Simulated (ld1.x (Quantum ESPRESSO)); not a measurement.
# Pm: an input that ld1.x accepts and what odd changes do to it, part 2 of 2

Aim: generate and test a potential, then make single odd or senseless changes to its input and see how the program answers each.

ld1.x (Quantum ESPRESSO) 7.5; LDA (PZ), scalar-relativistic. The steps go on from the part before.

## Step 6: Changed on purpose: rcore set to 0.10 bohr

The input, Pm.in:

```
 &input
   title='Pm', zed=61., rel=1, dft='PZ', iswitch=3,
   config='[Xe] 4f4 5d1 6s2 6p0',
   nld=4, rlderiv=3.55, eminld=-5.0, emaxld=5.0, deld=0.02
 /
 &inputp
   pseudotype=3, lpaw=.true., tm=.true., lloc=-1, rcloc=3.05,
   nlcc=.true., new_core_ps=.true., rcore=0.10,
   which_augfun='BG', rmatch_augfun=1.35,
   file_pseudopw='Pm.UPF', file_wfcaegen='ae.wfc', file_wfcncgen='nc.wfc', file_beta='beta', file_chi='chi', file_wfcusgen='us.wfc'
 /
8
5S  1  0   2.00   0.00  2.45  2.60  0.0
6S  2  0   2.00   0.00  2.45  2.60  0.0
5P  2  1   6.00   0.00  2.15  2.55  0.0
6P  3  1   0.00   0.00  2.15  2.55  0.0
5D  3  2   1.00   0.00  2.45  3.25  0.0
5D  3  2   0.00   3.30  2.45  3.25  0.0
4F  4  3   4.00   0.00  1.20  1.40  0.0
4F  4  3   0.00   1.95  1.20  1.40  0.0
 &test
   configts(1)='4f4 5s2 5p6 5d1 6s2 6p0'
 /
```

Run with:

```console
$ ld1.x < Pm.in > Pm.out
```

The output, Pm.out (without the banner and most projector matrices):

```text
     Program LD1 v.7.5
     [... all-electron run as in step 2 ...]


     --------------------- Generating PAW atomic setup --------------------

      Generating local potential from pseudized AE potential:
      Matching radius rcloc =   3.0500

      Local pseudo, rcloc= 3.047 Estimated cut-off energy=     2.65 Ry

      Computing core charge for nlcc:
     Message from routine find_qi:
     qmax not found

 %%%%%%%%%%%%%%%%%%%%%%%%%%%%%%%%%%%%%%%%%%%%%%%%%%%%%%%%%%%%%%%%%%%%%%%%%%%%%%
     Error in routine compute_phius (1):
     problems with find_qi
 %%%%%%%%%%%%%%%%%%%%%%%%%%%%%%%%%%%%%%%%%%%%%%%%%%%%%%%%%%%%%%%%%%%%%%%%%%%%%%

     stopping ...
```

Wall time 0.66 s (1 thread, shared host).

The program stops during the generation: "compute_phius: problems with find_qi". The reason: no Bessel wave vectors were found that match the logarithmic derivative at the chosen radius.

## Step 7: Odd change: spin polarisation asked for in a generation

The input, Pm.in:

```
 &input
   title='Pm', zed=61., rel=1, dft='PZ', iswitch=3, lsd=1,
   config='[Xe] 4f4 5d1 6s2 6p0',
   nld=4, rlderiv=3.55, eminld=-5.0, emaxld=5.0, deld=0.02
 /
 &inputp
   pseudotype=3, lpaw=.true., tm=.true., lloc=-1, rcloc=3.05,
   nlcc=.true., new_core_ps=.true., rcore=0.95,
   which_augfun='BG', rmatch_augfun=1.35,
   file_pseudopw='Pm.UPF', file_wfcaegen='ae.wfc', file_wfcncgen='nc.wfc', file_beta='beta', file_chi='chi', file_wfcusgen='us.wfc'
 /
8
5S  1  0   2.00   0.00  2.45  2.60  0.0
6S  2  0   2.00   0.00  2.45  2.60  0.0
5P  2  1   6.00   0.00  2.15  2.55  0.0
6P  3  1   0.00   0.00  2.15  2.55  0.0
5D  3  2   1.00   0.00  2.45  3.25  0.0
5D  3  2   0.00   3.30  2.45  3.25  0.0
4F  4  3   4.00   0.00  1.20  1.40  0.0
4F  4  3   0.00   1.95  1.20  1.40  0.0
 &test
   configts(1)='4f4 5s2 5p6 5d1 6s2 6p0'
 /
```

Run with:

```console
$ ld1.x < Pm.in > Pm.out
```

Output in Pm.out (without the banner and most projector matrices):

```text
[... the first 158 lines are left out ...]
     3 1     6P   1( 0.00)       -0.10306       -0.10306       -0.00000

     eps = 2.7E-16  iter = 11

     Etot =  -20026.852276 Ry,  -10013.426138 Ha, -272479.206290 eV
     Etotps =  -554.485211 Ry,    -277.242605 Ha,   -7544.155617 eV

     Ekin =     261.310591 Ry,     130.655296 Ha,    3555.311715 eV
     Encl =    -493.202678 Ry,    -246.601339 Ha,   -6710.364278 eV
     Ehrt =     119.839449 Ry,      59.919725 Ha,    1630.498772 eV
     Ecxc =    -442.432574 Ry,    -221.216287 Ha,   -6019.601825 eV
     (Ecc =     -77.447986 Ry,     -38.723993 Ha,   -1053.733532 eV)

     ---------------------- End of pseudopotential test ----------------------
```

Run time: 2.1 s. Hardware: 1 thread, shared host.

The program runs through. The occupied levels of its test differ from the all-electron ones by at most 0.00002 Ry, against 0.00002 Ry before the change. The energy of the pseudo-atom is unchanged too, so the change had no effect.

## Step 8: Changed on purpose: mesh start xmin=-12.0

The input, Pm.in:

```
 &input
   title='Pm', zed=61., rel=1, dft='PZ', iswitch=3, xmin=-12.0,
   config='[Xe] 4f4 5d1 6s2 6p0',
   nld=4, rlderiv=3.55, eminld=-5.0, emaxld=5.0, deld=0.02
 /
 &inputp
   pseudotype=3, lpaw=.true., tm=.true., lloc=-1, rcloc=3.05,
   nlcc=.true., new_core_ps=.true., rcore=0.95,
   which_augfun='BG', rmatch_augfun=1.35,
   file_pseudopw='Pm.UPF', file_wfcaegen='ae.wfc', file_wfcncgen='nc.wfc', file_beta='beta', file_chi='chi', file_wfcusgen='us.wfc'
 /
8
5S  1  0   2.00   0.00  2.45  2.60  0.0
6S  2  0   2.00   0.00  2.45  2.60  0.0
5P  2  1   6.00   0.00  2.15  2.55  0.0
6P  3  1   0.00   0.00  2.15  2.55  0.0
5D  3  2   1.00   0.00  2.45  3.25  0.0
5D  3  2   0.00   3.30  2.45  3.25  0.0
4F  4  3   4.00   0.00  1.20  1.40  0.0
4F  4  3   0.00   1.95  1.20  1.40  0.0
 &test
   configts(1)='4f4 5s2 5p6 5d1 6s2 6p0'
 /
```

Run with:

```console
$ ld1.x < Pm.in > Pm.out
```

Output in Pm.out (without the banner and most projector matrices):

```text
[... the first 213 lines are left out ...]
     3 1     6P   1( 0.00)       -0.10306       -0.10306       -0.00000

     eps = 1.7E-16  iter = 11

     Etot =  -20026.853496 Ry,  -10013.426748 Ha, -272479.222888 eV
     Etotps =  -554.485226 Ry,    -277.242613 Ha,   -7544.155821 eV

     Ekin =     261.310552 Ry,     130.655276 Ha,    3555.311175 eV
     Encl =    -493.202640 Ry,    -246.601320 Ha,   -6710.363765 eV
     Ehrt =     119.839450 Ry,      59.919725 Ha,    1630.498782 eV
     Ecxc =    -442.432588 Ry,    -221.216294 Ha,   -6019.602013 eV
     (Ecc =     -77.447984 Ry,     -38.723992 Ha,   -1053.733503 eV)

     ---------------------- End of pseudopotential test ----------------------
```

Run time: 2.5 s. Hardware: 1 thread, shared host.

The program runs through. The occupied levels of its test differ from the all-electron ones by at most 0.00002 Ry, against 0.00002 Ry before the change. Levels of the reference alone can't show what the change does to scattering or transferability.

## Step 9: Results

What follows sums up all 2 parts.

The unchanged input:

| quantity | value |
| --- | --- |
| cutoffs for 10 and 1 mRy, occupied levels | 70 Ry and 110 Ry |
| bound ghosts | none found |
| configuration tests | no usable energy difference |
| largest phase difference near zero energy, channels read | 0.029 rad |
| lowest eigenvalue of the overlap (Bessel basis) | 0.043 (s) |

| odd change | end |
| --- | --- |
| rcore set to 0.10 bohr | stopped |
| spin polarisation asked for in a generation | ran through |
| mesh start xmin=-12.0 | ran through |

The unchanged input by itself. The test run broke off, so later configurations gave nothing; no test gave an energy difference. The potential is of middling hardness: the looser tolerance needs 70 Ry. The slowest occupied level is 4f: taken alone it needs 100 Ry to come within 1 mRy, against 15 Ry for 6s. It is free of bound ghosts as far as tested. Near zero energy the phases of the channels with partial waves agree within 0.029 rad.

2 of the 3 changed inputs ran to the end; their files were not put through the further tests.
